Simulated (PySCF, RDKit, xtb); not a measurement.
# InBH3O+: a search for the lowest isomer, part 3 of 3

Only the formula InBH3O+ is given (charge +1). Aim: find the structure of lowest free energy at 298.15 K, then its properties.

xtb, the unnamed code and PySCF; isolated molecules. Earlier steps stand in the parts before.

**17. The triplet at the same geometry (PBE0/def2-TZVPD)**

The input, calc.py:

```python
from pyscf import gto, dft

mol = gto.M(
    atom='''
B   -1.726250  -1.075503   0.831457
In  -4.367547  -1.372231   2.776108
O   -1.887953  -1.321004   2.173165
H   -0.635146  -1.012153   0.342993
H   -2.761813  -0.936425   0.223742
H   -1.064743  -1.435665   2.677446
''',
    verbose=3,
    ecp={'In': 'def2-svp'},
    max_memory=3720,
    charge=1,
    basis='def2-tzvpd',
    spin=2,
)

calc0 = dft.UKS(mol)
calc0.xc = 'pbe0'
calc0 = calc0.density_fit(auxbasis='def2-universal-jkfit')
calc0.grids.level = 3
calc0.max_cycle = 100
calc0.conv_tol = 1e-09
calc0.kernel()
if not calc0.converged:
    calc0 = calc0.newton().run(calc0.mo_coeff, calc0.mo_occ)
for _ in range(3):
    mo, _, stable, _ = calc0.stability(return_status=True)
    if stable:
        break
    calc0.kernel(calc0.make_rdm1(mo, calc0.mo_occ))

e_tot = calc0.e_tot
print(f'total energy: {e_tot:.8f} hartree')
```

Run with:

```
$ OMP_NUM_THREADS=2 python calc.py
```

Log:

```text
WARN: HOMO -0.47148174875975 >= LUMO -0.539348369769826

WARN: HOMO -0.284441867458312 >= LUMO -0.300621956932853

WARN: HOMO -0.316409125591974 >= LUMO -0.415953767763636

WARN: HOMO -0.354621335020219 >= LUMO -0.42735473218794

WARN: HOMO -0.283293233284245 >= LUMO -0.456528724687715

WARN: HOMO -0.330207309561636 >= LUMO -0.447298382993953

WARN: HOMO -0.343627606416749 >= LUMO -0.43793537112785

WARN: HOMO -0.34801638884305 >= LUMO -0.43627351910742

WARN: HOMO -0.349966158234178 >= LUMO -0.436450676037488

WARN: HOMO -0.351442068726225 >= LUMO -0.437290050256024

WARN: HOMO -0.351112368362418 >= LUMO -0.437324081041147

WARN: HOMO -0.351015052700955 >= LUMO -0.437332326796852

WARN: HOMO -0.350973014257256 >= LUMO -0.437308907207044

WARN: HOMO -0.350963394682744 >= LUMO -0.437313394899149

WARN: HOMO -0.350962294912083 >= LUMO -0.437313116218533

WARN: HOMO -0.350961823475036 >= LUMO -0.437313068991603

converged SCF energy = -291.584399301565  <S^2> = 2.0019732  2S+1 = 3.0013152
<class 'pyscf.df.df_jk.DFUKS'> wavefunction is stable in the internal stability analysis
total energy: -291.58439930 hartree
```

Run time: 1.8 min. Hardware: 2 threads of Intel Xeon at 2.70GHz, shared host; peak memory 0.66 GiB.

**18. Stability of the closed-shell solution (PBE0/def2-SVP)**

The input, run.py:

```python
from pyscf import gto, dft

system = gto.M(
    atom=[
    ('B', (-1.726250, -1.075503, 0.831457)),
    ('In', (-4.367547, -1.372231, 2.776108)),
    ('O', (-1.887953, -1.321004, 2.173165)),
    ('H', (-0.635146, -1.012153, 0.342993)),
    ('H', (-2.761813, -0.936425, 0.223742)),
    ('H', (-1.064743, -1.435665, 2.677446)),
],
    max_memory=3720,
    basis='def2-svp',
    charge=1,
    ecp={'In': 'def2-svp'},
    verbose=3,
)

calc0 = dft.RKS(system)
calc0.xc = 'pbe0'
calc0 = calc0.density_fit(auxbasis='def2-universal-jkfit')
calc0.grids.level = 3
calc0.max_cycle = 100
calc0.kernel()
if not calc0.converged:
    calc0 = calc0.newton().run(calc0.mo_coeff, calc0.mo_occ)

e_final = calc0.e_tot
print('Final energy', e_final)
mo_i, mo_e, stable_i, stable_e = calc0.stability(internal=True, external=True, return_status=True)
print('stable: internal', stable_i, 'external', stable_e)
```

Run with:

```
$ OMP_NUM_THREADS=2 python run.py
```

Log:

```text
converged SCF energy = -291.639624989438
Final energy -291.6396249894382
<class 'pyscf.df.df_jk.DFRKS'> wavefunction is stable in the internal stability analysis
<class 'pyscf.df.df_jk.DFRKS'> wavefunction is stable in the real -> complex stability analysis
<class 'pyscf.df.df_jk.DFRKS'> wavefunction is stable in the RHF/RKS -> UHF/UKS stability analysis
stable: internal True external True
```

It took 29 s on 2 threads of Intel Xeon at 2.70GHz, shared host; peak memory 0.42 GiB.

**19. What came out**

This closing draws on all 3 parts.

```
                                           quantity                                                                                                                  value
                             lowest structure found                                                                                              [BH2][OH].[In] ‡, singlet
                                      next finalist                                                                     [BH+][O][InH2], singlet, 32.3 kcal/mol higher in G
          share at equilibrium, among the finalists                                                                                                                100.0 %
                                             funnel  33 starts, 17 minima at GFN2-xTB from these starts (20 with those found later), 8 screening runs, 3 relaxed, 2 ranked
             lowest excitation (TD-B3LYP/def2-SVPD)                                                                                                    5.85 eV (f = 0.010)
       strongest of the states computed, same level                                                                                                    7.15 eV (f = 0.314)
lowest triplet excitation, same level, Tamm-Dancoff                                                                                                                5.00 eV
```

What this shows: The lowest structure found is `[BH2][OH].[In]` ‡. The margin of 32.3 kcal/mol over the next finalist is beyond the usual error of the last level; it says nothing of structures that weren't ranked. GFN2-xTB, r2SCAN-D4/def2-SVP, B3LYP-D3(BJ)/def2-SVP, HF/def2-SVP and MP2/def2-SVP already put its bonding pattern lowest among the structures in one piece; HF/STO-3G favours the singlet [BH+][O][InH2]. Spin-orbit coupling, which matters for elements this heavy, is left out. Lowest found is not proven lowest: the search is finite, and each finalist counts with one conformer. Patterns outside the rules of the enumeration were met only by chance.

‡ marks the bonded skeleton alone, with all bonds drawn single: no Lewis structure was assigned that passes a check against the bond lengths.
